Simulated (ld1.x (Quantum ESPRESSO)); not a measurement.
**Neodymium: generating and testing an ultrasoft potential**

Do these settings give a usable potential? It is generated, then checked for transferability, scattering, ghosts and hardness.

Program: ld1.x (Quantum ESPRESSO) 7.5. Reference atom: LDA (PW92), scalar-relativistic, spherical and spin-unpolarised. All values are calculated.

## (1) Settings

The settings as typed:

```json
{"element": "neodymium (Nd, Z = 60)", "type": "ultrasoft", "frozen core": "[Kr] 4d10", "valence charge": "14", "reference configuration": "4f3 5s2 5p6 5d0 6s0 6p0 (charge +3)", "partial waves": "5s (bound): rcut 1.80, rcutus 2.35 bohr; 6s (bound, empty): rcut 1.80, rcutus 2.35 bohr; 5p (bound): rcut 2.40, rcutus 2.70 bohr; 6p (bound, empty): rcut 2.40, rcutus 2.70 bohr; 5d (bound, empty): rcut 2.35, rcutus 2.95 bohr; 5d channel at -1.45 Ry: rcut 2.35, rcutus 2.95 bohr; 4f (bound): rcut 0.80, rcutus 0.85 bohr; 4f channel at -1.85 Ry: rcut 0.80, rcutus 0.85 bohr", "local potential": "all-electron potential smoothed inside 0.70 bohr (lloc = -1)", "core correction": "not asked for", "augmentation charge": "PSQ, radius 0.80 bohr"}
```

## (2) The generation run

The input, Nd.in:

```
 &input
   title='Nd', zed=60., rel=1, dft='PW', iswitch=3,
   config='[Xe] 4f3 5d0 6s0 6p0',
   nld=4, rlderiv=3.20, eminld=-7.0, emaxld=5.0, deld=0.02
 /
 &inputp
   pseudotype=3, tm=.true., lloc=-1, rcloc=0.70,
   nlcc=.false.,
   which_augfun='PSQ', rmatch_augfun=0.80,
   file_pseudopw='Nd.UPF', file_wfcaegen='ae.wfc', file_wfcncgen='nc.wfc', file_beta='beta', file_chi='chi', file_wfcusgen='us.wfc'
 /
8
5S  1  0   2.00   0.00  1.80  2.35  0.0
6S  2  0   0.00   0.00  1.80  2.35  0.0
5P  2  1   6.00   0.00  2.40  2.70  0.0
6P  3  1   0.00   0.00  2.40  2.70  0.0
5D  3  2   0.00   0.00  2.35  2.95  0.0
5D  3  2   0.00  -1.45  2.35  2.95  0.0
4F  4  3   3.00   0.00  0.80  0.85  0.0
4F  4  3   0.00  -1.85  0.80  0.85  0.0
 &test
   configts(1)='4f3 5s2 5p6 5d0 6s0 6p0'
 /
```

Run with:

```
$ ld1.x < Nd.in > Nd.out
```

What the program wrote to Nd.out (without the banner and most projector matrices):

```text
     Program LD1 v.7.5
     --------------------------- All-electron run ----------------------------

     Nd
     scalar relativistic calculation

     atomic number is 60.00
     dft =PW   lsd =0 sic =0 latt =0  beta=0.20 tr2=1.0E-14
     Exchange-correlation= PW
                           (   1   4   0   0   0   0   0)
     mesh =1257 r(mesh) = 100.04854 a.u. xmin = -7.00 dx = 0.01250
     1 Ry =  13.60569312 eV, c = 137.03599908

     n l     nl                  e(Ry)          e(Ha)          e(eV)
     1 0     1S 1( 2.00)     -3189.1607     -1594.5803    -43390.7417
     2 0     2S 1( 2.00)      -517.8110      -258.9055     -7045.1772
     2 1     2P 1( 6.00)      -463.3422      -231.6711     -6304.0920
     3 0     3S 1( 2.00)      -114.1345       -57.0673     -1552.8790
     3 1     3P 1( 6.00)       -96.9565       -48.4782     -1319.1602
     4 0     4S 1( 2.00)       -24.4852       -12.2426      -333.1383
     4 1     4P 1( 6.00)       -18.8435        -9.4218      -256.3791
     3 2     3D 1(10.00)       -73.0640       -36.5320      -994.0860
     5 0     5S 1( 2.00)        -4.9748        -2.4874       -67.6858
     5 1     5P 1( 6.00)        -3.5455        -1.7727       -48.2385
     4 2     4D 1(10.00)       -10.8181        -5.4090      -147.1874
     4 3     4F 1( 3.00)        -2.2871        -1.1436       -31.1180
     5 2     5D 1( 0.00)        -1.7846        -0.8923       -24.2805
     6 0     6S 1( 0.00)        -1.5681        -0.7840       -21.3348
     6 1     6P 1( 0.00)        -1.2009        -0.6004       -16.3389

     final scf error:  6.1E-15 reached in  28 iterations

     Etot =  -19231.274015 Ry,   -9615.637007 Ha, -261654.812608 eV

     Ekin =   20464.735961 Ry,   10232.367981 Ha,  278436.917335 eV
     Encl =  -46595.898126 Ry,  -23297.949063 Ha, -633969.490691 eV
     Eh   =    7328.365437 Ry,    3664.182719 Ha,   99707.491231 eV
     Exc  =    -428.477287 Ry,    -214.238644 Ha,   -5829.730483 eV

     normalization and overlap integrals

     s(1S/1S) =  1.000000  <r> =   0.0236  <r2> =    0.0008  r(max) =   0.0151
     s(2S/2S) =  1.000000  <r> =   0.1010  <r2> =    0.0120  r(max) =   0.0857
     s(2P/2P) =  1.000000  <r> =   0.0888  <r2> =    0.0096  r(max) =   0.0693
     s(3S/3S) =  1.000000  <r> =   0.2667  <r2> =    0.0812  r(max) =   0.2449
     s(3P/3P) =  1.000000  <r> =   0.2648  <r2> =    0.0812  r(max) =   0.2389
     s(4S/4S) =  1.000000  <r> =   0.6067  <r2> =    0.4154  r(max) =   0.5659
     s(4P/4P) =  1.000000  <r> =   0.6420  <r2> =    0.4687  r(max) =   0.5875
     s(3D/3D) =  1.000000  <r> =   0.2419  <r2> =    0.0689  r(max) =   0.1956
     s(5S/5S) =  1.000000  <r> =   1.4337  <r2> =    2.3054  r(max) =   1.3076
     s(5P/5P) =  1.000000  <r> =   1.6437  <r2> =    3.0459  r(max) =   1.4632
     s(4D/4D) =  1.000000  <r> =   0.7036  <r2> =    0.5742  r(max) =   0.6176
     s(4F/4F) =  1.000000  <r> =   0.9707  <r2> =    1.2094  r(max) =   0.6493
     s(5D/5D) =  1.000000  <r> =   2.2561  <r2> =    5.8054  r(max) =   1.9264
     s(6S/6S) =  1.000000  <r> =   3.2372  <r2> =   11.6639  r(max) =   3.0212
     s(6P/6P) =  1.000000  <r> =   3.7960  <r2> =   16.0899  r(max) =   3.5543

     ------------------------ End of All-electron run ------------------------

     --------------------- Generating US pseudopotential ---------------------

      Generating local potential from pseudized AE potential:
      Matching radius rcloc =   0.7000

      Local pseudo, rcloc= 0.709 Estimated cut-off energy=    48.18 Ry
      Wfc-us  5S rcutus= 2.353  Estimated cut-off energy=    10.10 Ry
      Wfc-us  6S rcutus= 2.353  Estimated cut-off energy=    20.65 Ry
      Wfc-us  5P rcutus= 2.734  Estimated cut-off energy=    11.66 Ry
      Wfc-us  6P rcutus= 2.734  Estimated cut-off energy=    22.01 Ry
      Wfc-us  5D rcutus= 2.947  Estimated cut-off energy=    13.63 Ry
      Wfc-us  5D rcutus= 2.947  Estimated cut-off energy=    15.71 Ry
      Wfc-us  4F rcutus= 0.844  Estimated cut-off energy=   216.61 Ry
      Wfc-us  4F rcutus= 0.844  Estimated cut-off energy=   217.97 Ry

     Q pseudized with Bessel functions
     Expected ecutrho=     930.6719 due to l1=  3   l2=  3

     ------------------- End of pseudopotential generation -------------------

     [... the all-electron block is printed once more ...]


     Computing logarithmic derivative in   3.19608
     Computing logarithmic derivative in   3.19608
     Computing the partial wave expansion
     R is outside the sphere for l=    0 j= 0.00
     R is outside the sphere for l=    0 j= 0.00
     R is outside the sphere for l=    1 j= 0.00
     R is outside the sphere for l=    1 j= 0.00
     R is outside the sphere for l=    2 j= 0.00
     R is outside the sphere for l=    2 j= 0.00
     R is outside the sphere for l=    3 j= 0.00
     R is outside the sphere for l=    3 j= 0.00

     ---------------------- Testing the pseudopotential ----------------------

     Nd
     scalar relativistic calculation

     atomic number is 60.00   valence charge is 14.00
     dft =PW   lsd =0 sic =0 latt =0  beta=0.20 tr2=1.0E-14
     mesh =1257 r(mesh) = 100.04854 xmin = -7.00 dx = 0.01250

     n l     nl             e AE (Ry)        e PS (Ry)    De AE-PS (Ry)
     4 3     4F   1( 3.00)       -2.28713       -2.28695       -0.00018
     1 0     5S   1( 2.00)       -4.97482       -4.97482       -0.00000
     2 1     5P   1( 6.00)       -3.54546       -3.54546       -0.00000
     3 2     5D   1( 0.00)       -1.78458       -1.78458        0.00000
     2 0     6S   1( 0.00)       -1.56808       -1.56808       -0.00000
     3 1     6P   1( 0.00)       -1.20089       -1.20089       -0.00000

     eps = 2.4E-15  iter =  8

     Etot =  -19231.274015 Ry,   -9615.637007 Ha, -261654.812608 eV
     Etotps =  -111.489969 Ry,     -55.744984 Ha,   -1516.898303 eV

     Ekin =      74.237740 Ry,      37.118870 Ha,    1010.055905 eV
     Encl =    -330.584493 Ry,    -165.292246 Ha,   -4497.831156 eV
     Ehrt =      77.179114 Ry,      38.589557 Ha,    1050.075337 eV
     Ecxc =     -12.128704 Ry,      -6.064352 Ha,    -165.019429 eV
     Epseu=      79.806375 Ry,      39.903187 Ha,    1085.821041 eV

     ---------------------- End of pseudopotential test ----------------------
```

Run time: 3.5 s. Hardware: 1 thread of Neoverse-V1, shared host. (Generation and the later configuration tests together.)

All-electron and pseudo partial waves u(r) = r·R(r), from the program's wave files:

```
r (bohr)    5d AE   5d PS
   0.148   0.2241  0.0012
   0.295  -0.0304  0.0094
   0.443  -0.3046  0.0305
   0.590  -0.3271  0.0683
   0.738  -0.1806  0.1247
   0.885   0.0255  0.1976
   1.033   0.2306  0.2841
   1.180   0.4042  0.3771
   1.328   0.5398  0.4706
   1.475   0.6361  0.5561
   1.623   0.6988  0.6282
   1.770   0.7326  0.6810
   1.918   0.7436  0.7125
   2.065   0.7365  0.7223
   2.213   0.7158  0.7124
   2.360   0.6853  0.6868
   2.508   0.6477  0.6500
   2.655   0.6060  0.6072
   2.802   0.5619  0.5621
   2.950   0.5167  0.5167
   3.098   0.4718  0.4718
   3.245   0.4285  0.4285
   3.393   0.3869  0.3869
   3.540   0.3478  0.3478
   3.688   0.3112  0.3112
   3.835   0.2775  0.2775
```

## (3) Transferability test

The input, Nd.test.in:

```
 &input
   title='Nd', zed=60., rel=1, dft='PW', iswitch=2,
   config='[Xe] 4f3 5d0 6s0 6p0'
 /
 &test
   file_pseudo='Nd.UPF', nconf=10,
   configts(1)='4f3 5s2 5p6 5d0 6s0 6p0',
   configts(2)='4f4 5s2 5p6 5d0 6s2 6p0',
   configts(3)='4f4 5s2 5p6 5d0 6s1 6p0',
   configts(4)='4f4 5s2 5p6 5d0 6s0 6p0',
   configts(5)='4f4 5s2 5p6 5d0 6s1.5 6p0',
   configts(6)='4f5 5s2 5p6 5d0 6s0 6p0',
   configts(7)='4f4 5s2 5p6 5d0 6s1 6p1',
   configts(8)='4f4 5s2 5p6 5d1 6s0 6p0',
   configts(9)='4f3 5s2 5p6 5d0 6s0 6p0', lsdts(9)=1,
   configts(10)='4f4 5s2 5p6 5d0 6s2 6p0', lsdts(10)=1
 /
```

Run with:

```
$ ld1.x < Nd.test.in > Nd.test.out
```

Nd.test.out, the pseudopotential blocks, each with the warnings that came before it, cut to the lines that bear on the results:

```text
     ---------------------- Testing the pseudopotential ----------------------

     Nd
     scalar relativistic calculation

     atomic number is 60.00   valence charge is 14.00
     dft =PW   lsd =0 sic =0 latt =0  beta=0.20 tr2=1.0E-14
     mesh =1257 r(mesh) = 100.04854 xmin = -7.00 dx = 0.01250

     n l     nl             e AE (Ry)        e PS (Ry)    De AE-PS (Ry)
     4 3     4F   1( 3.00)       -2.28713       -2.28695       -0.00018
     1 0     5S   1( 2.00)       -4.97482       -4.97482       -0.00000
     2 1     5P   1( 6.00)       -3.54546       -3.54546       -0.00000
     3 2     5D   1( 0.00)       -1.78458       -1.78458        0.00000
     2 0     6S   1( 0.00)       -1.56808       -1.56808       -0.00000
     3 1     6P   1( 0.00)       -1.20089       -1.20089       -0.00000

     eps = 2.6E-15  iter =  8

     Etot =  -19231.274015 Ry,   -9615.637007 Ha, -261654.812609 eV
     Etotps =  -111.489969 Ry,     -55.744984 Ha,   -1516.898302 eV

     Ekin =      74.237740 Ry,      37.118870 Ha,    1010.055908 eV
     Encl =    -330.584495 Ry,    -165.292247 Ha,   -4497.831184 eV
     Ehrt =      77.179114 Ry,      38.589557 Ha,    1050.075338 eV
     Ecxc =     -12.128704 Ry,      -6.064352 Ha,    -165.019430 eV
     Epseu=      79.806376 Ry,      39.903188 Ha,    1085.821065 eV

     ---------------------- End of pseudopotential test ----------------------

     BEWARE! Errors in PS-KS equations
     Warning: n=1, l=0 expected 0 nodes, found 2
     Warning: n=2, l=0 expected 1 nodes, found 3
     Warning: n=2, l=1 expected 0 nodes, found 2
     ---------------------- Testing the pseudopotential ----------------------

     Nd
     [...]
     n l     nl             e AE (Ry)        e PS (Ry)    De AE-PS (Ry)
     4 3     4F   1( 4.00)       -0.14255       -0.00650       -0.13604  !
     1 0     5S   1( 2.00)       -2.98235       -2.98235        0.00000
     2 1     5P   1( 6.00)       -1.62902       -0.60160       -1.02742  !
     3 2     5D   1( 0.00)       -0.15111       -0.15111        0.00000
     2 0     6S   1( 2.00)       -0.26713       -0.25775       -0.00939  !
     3 1     6P   1( 0.00)       -0.09388       -0.09388        0.00000

     eps = 9.6E-17  iter = 21

     Etot =  -19234.194584 Ry,   -9617.097292 Ha, -261694.548981 eV
     Etotps =   -10.115792 Ry,      -5.057896 Ha,    -137.632356 eV
     dEtot_ae =      -2.920569 Ry
     dEtot_ps =     101.374177 Ry,   Delta E=    -104.294747 Ry

     [...]
     ---------------------- End of pseudopotential test ----------------------
```

9 tests gave no usable energy difference (4f4 5s2 5p6 5d0 6s2 6p0; 4f4 5s2 5p6 5d0 6s1 6p0; 4f4 5s2 5p6 5d0 6s0 6p0; 4f4 5s2 5p6 5d0 6s1.5 6p0; others); the test run stopped with "negative rho".

## (4) Logarithmic derivatives

Taken from the files of the generation run. The phase is arctan(r·u′/u) with u = r·R, unwrapped, with energies in Ry. A pole is an energy at which the radial function vanishes at the test radius. The pseudo phase is shifted by a multiple of π to meet the all-electron one at the reference energy. Levels narrower than the energy grid can be missing from the poles. Left out: s, p, d, where the overlap operator is not positive , so their phases aren't trusted. The last column is the largest difference on the grid between −1 and +1 Ry.

```tsv
channel	radius (bohr)	reference (Ry)	poles AE	poles PS	window around the reference with phases within 0.05 rad (Ry)	largest difference near zero (rad)
f	3.20	-2.29	-2.27, 1.10	-2.27, 1.10	below 3.2	0.002
```

Phases (rad) along the scan:

```
E (Ry)    f AE    f PS
 -7.00   1.443   1.443
 -6.48   1.437   1.437
 -5.96   1.430   1.430
 -5.44   1.422   1.422
 -4.92   1.413   1.413
 -4.40   1.401   1.401
 -3.88   1.386   1.386
 -3.36   1.365   1.365
 -2.84   1.333   1.333
 -2.32   0.859   0.863
 -1.80  -1.867  -1.867
 -1.28  -1.990  -1.990
 -0.76  -2.337  -2.338
 -0.24  -3.749  -3.751
  0.28  -4.465  -4.465
  0.80  -4.651  -4.652
  1.32  -4.748  -4.749
  1.84  -4.830  -4.832
  2.36  -4.941  -4.944
  2.88  -5.212  -5.226
  3.40  -6.611  -6.670
  3.92  -7.505  -7.516
  4.44  -7.688  -7.692
  4.96  -7.766  -7.769
```

## (5) Plane-wave convergence, by spherical Bessel functions

This step uses the generator's waves and projectors in a separate script. Basis: spherical Bessel functions vanishing at 20 bohr, q² up to the cutoff; potential fixed at the reference.

No cutoffs are read. The overlap operator is not positive in s, p, d (lowest eigenvalue -0.823), so the test is not defined there. The ghost test is not conclusive.

## (6) Summary of results

| quantity | value |
| --- | --- |
| cutoffs | not determined |
| bound ghosts | not determined |
| configuration tests | no usable energy difference |
| largest phase difference near zero energy, channels read | 0.002 rad |
| lowest eigenvalue of the overlap (Bessel basis) | -0.823 (p) |
| density cutoff estimated by the generator | 931 Ry |

What this shows: The overlap operator is not positive definite in s, p, d, so a plane-wave run would break down once the basis is large enough. The test run broke off, so later configurations gave nothing; no test gave an energy difference. No cutoffs are read. Ghosts could not be judged. Near zero energy the phases of the channels with partial waves that could be evaluated agree within 0.002 rad.
